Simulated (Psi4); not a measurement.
# A workflow on CH4ClGa (SMILES [CH3][GaH][Cl]), part 2 of 2

Psi4 1.11. The steps go on from the part before.

### Step 5. The doublet anion: the energy at UMP2/def2-SVPD (density fitting, density fitting for correlation) (run 4)

input.inp reads:

```
memory 1.6 GB

molecule molecule1 {
  -1 2
  C
  Ga 1 R2
  Cl 2 R3 1 A3
  H 1 R4 2 A4 3 D4
  H 1 R5 4 A5 2 D5
  H 1 R6 5 A6 4 D6
  H 2 R7 1 A7 5 D7

  R2 = 1.954309
  R3 = 2.186572
  A3 = 115.92563
  R4 = 1.100785
  A4 = 110.47081
  D4 = 123.67025
  R5 = 1.097564
  A5 = 108.88274
  D5 = 122.54955
  R6 = 1.101057
  A6 = 108.7032
  D6 = -116.39699
  R7 = 1.548696
  A7 = 130.02952
  D7 = -177.21736
  units angstrom
  symmetry c1
}

set {
  basis           def2-SVPD
  reference       uhf
  num_frozen_docc 15
}

e = energy("mp2")
```

Command:

```bash
psi4 -n 1 input.inp input.out
```

input.out:

```text
[...]
  Running in c1 symmetry.
[...]
  Nuclear repulsion =  243.807795242452642
[...]
  Multiplicity = 2
[...]
  Nalpha       = 30
  Nbeta        = 29
[...]
    Number of basis functions: 117
[...]
   @DF-UHF iter   1: -2420.85709469343192   -2.81297e+00   2.04349e-02 ADIIS/DIIS
[...]
   @DF-UHF iter  20: -2422.55874791761880   -2.00089e-11   5.89273e-09 DIIS
[...]
   @S^2 Observed:                7.678855634E-01
[...]
    Orbital Energies [Eh]
    ---------------------
    Alpha Occupied:
       1A   -378.573396     2A   -104.581885     3A    -47.940733
       4A    -42.283282     5A    -42.280855     6A    -42.279258
       7A    -11.049500     8A    -10.343143     9A     -7.817126
      10A     -7.816678    11A     -7.815802    12A     -6.180074
      13A     -4.277469    14A     -4.275429    15A     -4.271779
      16A     -0.993526    17A     -0.985910    18A     -0.985624
      19A     -0.982117    20A     -0.980933    21A     -0.861285
      22A     -0.744570    23A     -0.397740    24A     -0.387241
      25A     -0.384175    26A     -0.275932    27A     -0.272852
      28A     -0.267182    29A     -0.211820    30A      0.013589
    Alpha Virtual:
[...]
  @DF-UHF Final Energy: -2422.55874791761880
   => Energetics <=
    Nuclear Repulsion Energy =            243.8077952424526416
    One-Electron Energy =               -3871.7582753334791050
    Two-Electron Energy =                1205.3917321734072630
    Total Energy =                      -2422.5587479176192574
  UHF NO Occupations:
  HONO-2 :   28  A 1.9991880
  HONO-1 :   29  A 1.9923666
[...]
 Multipole Moments:
 ------------------------------------------------------------------------------------
     Multipole            Electronic (a.u.)      Nuclear  (a.u.)        Total (a.u.)
 ------------------------------------------------------------------------------------
 L = 1.  Multiply by 2.5417464519 to convert [e a0] to [Debye]
 Dipole X            :         -0.0112331            0.0026343           -0.0085987
 Dipole Y            :         -1.0649954            0.8583721           -0.2066234
 Dipole Z            :          5.7182248           -6.4086511           -0.6904263
 Magnitude           :                                                    0.7207327
[...]
```

Wall time 2.9 s (1 thread of Intel Xeon 6975P-C (Granite Rapids), shared host); peak memory 0.26 GiB.

### Step 6. The doublet anion: a geometry optimisation at UMP2/def2-SVPD (density fitting, density fitting for correlation) (run 5)

job.dat reads:

```
memory 1600 MB

molecule geom {
  -1 2
  C     -0.731742     0.592728    -0.203093
  Ga     0.847859    -0.534464     0.028470
  Cl     0.863296    -1.804677     1.808194
  H     -0.440426     1.650782    -0.289022
  H     -1.427344     0.483069     0.638786
  H     -1.257361     0.324404    -1.132638
  H      2.111615    -0.672214    -0.856067
  units angstrom
  symmetry c1
}

set basis def2-SVPD
set reference uhf
set geom_maxiter 50
set num_frozen_docc 15

e_tot, wfn = optimize("mp2", return_wfn=True)
print_variables()
```

Command:

```bash
psi4 -i job.dat -o job.out -n 1
```

job.out:

```text
[...]
  Running in c1 symmetry.
[...]
  Nuclear repulsion =  243.807806905844899
[...]
  Multiplicity = 2
[...]
  Nalpha       = 30
  Nbeta        = 29
[...]
    Number of basis functions: 117
[...]
   @DF-UHF iter   1: -2420.85709492895330   -2.81297e+00   2.04349e-02 DIIS/ADIIS
[...]
	Warning: cc_lambda option is changed to TRUE
	For this residual convergence, default PCG convergence is:     1.00e-07
[...]
	DF-SCS-MP2 Total Energy (a.u.)     : -2423.06953003181525
	DF-SOS-MP2 Total Energy (a.u.)     : -2423.05826650989729
[...]
   @DF-UHF iter  13: -2422.59875641783083   -4.54747e-13   7.58897e-11 DIIS
[...]
   @S^2 Observed:                7.529465614E-01
[...]
    Orbital Energies [Eh]
    ---------------------
    Alpha Occupied:
       1A   -378.585550     2A   -104.569352     3A    -47.952141
       4A    -42.293238     5A    -42.292307     6A    -42.290855
       7A    -11.047436     8A    -10.328900     9A     -7.803275
      10A     -7.802007    11A     -7.801689    12A     -6.192382
      13A     -4.288828    14A     -4.286651    15A     -4.283149
      16A     -1.001660    17A     -0.997503    18A     -0.996484
      19A     -0.993116    20A     -0.992218    21A     -0.842181
      22A     -0.741536    23A     -0.391189    24A     -0.380401
      25A     -0.379076    26A     -0.263740    27A     -0.257897
      28A     -0.248137    29A     -0.214555    30A     -0.075919
    Alpha Virtual:
[...]
  @DF-UHF Final Energy: -2422.59875641783083
   => Energetics <=
    Nuclear Repulsion Energy =            232.0350081988343049
    One-Electron Energy =               -3848.2557080376782324
    Two-Electron Energy =                1193.6219434210129293
    Total Energy =                      -2422.5987564178308276
  UHF NO Occupations:
  HONO-2 :   28  A 1.9998239
  HONO-1 :   29  A 1.9990047
[...]
 Multipole Moments:
 ------------------------------------------------------------------------------------
     Multipole            Electronic (a.u.)      Nuclear  (a.u.)        Total (a.u.)
 ------------------------------------------------------------------------------------
 L = 1.  Multiply by 2.5417464519 to convert [e a0] to [Debye]
 Dipole X            :          3.4177597           -3.8052676           -0.3875079
 Dipole Y            :         -5.6628599            6.0655886            0.4027286
 Dipole Z            :         -0.1599969           -0.3026027           -0.4625996
 Magnitude           :                                                    0.7255007
[...]
	DF-SCS-MP2 Total Energy (a.u.)     : -2423.10394437097420
	DF-SOS-MP2 Total Energy (a.u.)     : -2423.09379010419434
	DF-SCS(N)-MP2 Total Energy (a.u.)  : -2422.85343078212281
[...]
	DF-MP2 Total Energy (a.u.)         : -2423.12425290453530
[...]
    Final optimized geometry and variables:
    Molecular point group: c1
    Full point group: C1
    Geometry (in Angstrom), charge = -1, multiplicity = 2:
    C           -1.340361806229     1.380083741617    -0.674608350974
    GA           0.027838812872    -0.113311991544    -0.663102802079
    CL           0.502337709702    -0.402597507815     1.635195362774
    H           -0.926555246600     2.277334024349    -0.182353862344
    H           -2.251888258902     1.085432022342    -0.131352346098
    H           -1.627451715482     1.652407543553    -1.704973009559
    H            1.431660878231     0.270924564422    -1.335935426974
  Variable Map:
  ----------------------------------------------------------------------------
  "CURRENT CORRELATION ENERGY"           =>      -0.525496486704
[...]
```

The script printed:

```text
Optimizer: Optimization complete!
```

Run time: 2.5 min. Hardware: 1 thread of Intel Xeon 6975P-C (Granite Rapids), shared host; peak memory 0.76 GiB.

Step by step:

| step | energy from the first frame kept (eV) | largest force (eV/Å) |
| --- | --- | --- |
| 0 | 0.0000 | 1.4634 |
| 1 | -0.1048 | 0.6354 |
| 2 | -0.1394 | 0.7633 |
| 3 | -0.1515 | 2.4770 |
| 4 | -0.2692 | 2.1072 |
| 5 | -0.3005 | 2.0207 |
| 6 | -0.3694 | 1.2947 |
| 7 | -0.4702 | 1.2141 |
| 8 | -0.5360 | 0.9848 |
| 9 | -0.6147 | 1.2469 |
| 10 | -0.7295 | 0.9369 |
| 11 | -0.8066 | 0.8257 |
| 12 | -0.8576 | 0.2620 |
| 13 | -0.8698 | 0.1317 |
| 14 | -0.8732 | 0.0552 |
| 15 | -0.8751 | 0.0538 |
| 16 | -0.8758 | 0.0445 |
| 17 | -0.8761 | 0.0107 |
| 18 | -0.8761 | 0.0021 |

After the run. Bond lengths: C1–Ga2 2.025 Å, Ga2–Cl3 2.365 Å, C1–H4 1.104 Å, C1–H5 1.101 Å, C1–H6 1.104 Å, Ga2–H7 1.603 Å. Angles: C1–Ga2–Cl3 103.4°, C1–Ga2–H7 114.4°, Cl3–Ga2–H7 105.2°, Ga2–C1–H4 110.1°, Ga2–C1–H5 111.0°, Ga2–C1–H6 111.3°, H4–C1–H5 107.9°, H4–C1–H6 108.3°, H5–C1–H6 108.1°.

### Step 7. Outcome

What follows sums up all 2 parts.

| quantity | value |
| --- | --- |
| run 1, MP2/def2-SVPD: total energy at the end | -2423.10865 Eh |
| run 1, MP2/def2-SVPD: correlation energy (15 core orbitals frozen) | -516.6 mEh |
| doublet cation, run 2: total energy | -2422.70622 Eh |
| doublet cation, run 2: HOMO energy (Hartree–Fock orbitals) (highest over α and β) | -16.63 eV |
| doublet cation, run 2: LUMO energy (Hartree–Fock orbitals) (lowest over α and β) | -8.67 eV |
| doublet cation, run 2: correlation energy (15 core orbitals frozen) | -485.1 mEh |
| doublet cation, run 2: ⟨S²⟩ of the reference determinant | 0.762 |
| doublet cation, run 3: total energy at the end | -2422.72284 Eh |
| doublet cation, run 3: HOMO energy (Hartree–Fock orbitals) (highest over α and β) | -17.50 eV |
| doublet cation, run 3: LUMO energy (Hartree–Fock orbitals) (lowest over α and β) | -6.99 eV |
| doublet cation, run 3: correlation energy (15 core orbitals frozen) | -477.5 mEh |
| doublet cation, run 3: ⟨S²⟩ of the reference determinant | 0.758 |
| doublet anion, run 4: total energy | -2423.09206 Eh |
| doublet anion, run 4: HOMO energy (Hartree–Fock orbitals) (highest over α and β) | 0.37 eV |
| doublet anion, run 4: LUMO energy (Hartree–Fock orbitals) (lowest over α and β) | 4.95 eV |
| doublet anion, run 4: correlation energy (15 core orbitals frozen) | -533.3 mEh |
| doublet anion, run 4: ⟨S²⟩ of the reference determinant | 0.768 |
| doublet anion, run 5: total energy at the end | -2423.12425 Eh |
| doublet anion, run 5: HOMO energy (Hartree–Fock orbitals) (highest over α and β) | -2.07 eV |
| doublet anion, run 5: LUMO energy (Hartree–Fock orbitals) (lowest over α and β) | 5.05 eV |
| doublet anion, run 5: correlation energy (15 core orbitals frozen) | -525.5 mEh |
| doublet anion, run 5: ⟨S²⟩ of the reference determinant | 0.753 |
| adiabatic electron affinity (to the doublet anion, no zero-point term) | 0.425 eV |
| adiabatic ionisation energy (to the doublet cation, no zero-point term) | 10.498 eV |

What this shows: The adiabatic electron affinity (to the doublet anion, no zero-point term) is 0.42 eV (41.0 kJ/mol). The adiabatic ionisation energy (to the doublet cation, no zero-point term) is 10.50 eV (242 kcal/mol). The optimisation (run 1, MP2/def2-SVPD) took 5 steps and changed the energy by -0.010 eV. The optimisation (doublet cation, run 3) took 20 steps and changed the energy by -0.452 eV. The HOMO (doublet anion, run 4) lies at positive energy, 0.37 eV: the electron is unbound at this level or held by a compact basis; values depend on the basis. The optimisation (doublet anion, run 5) took 19 steps and changed the energy by -0.876 eV.
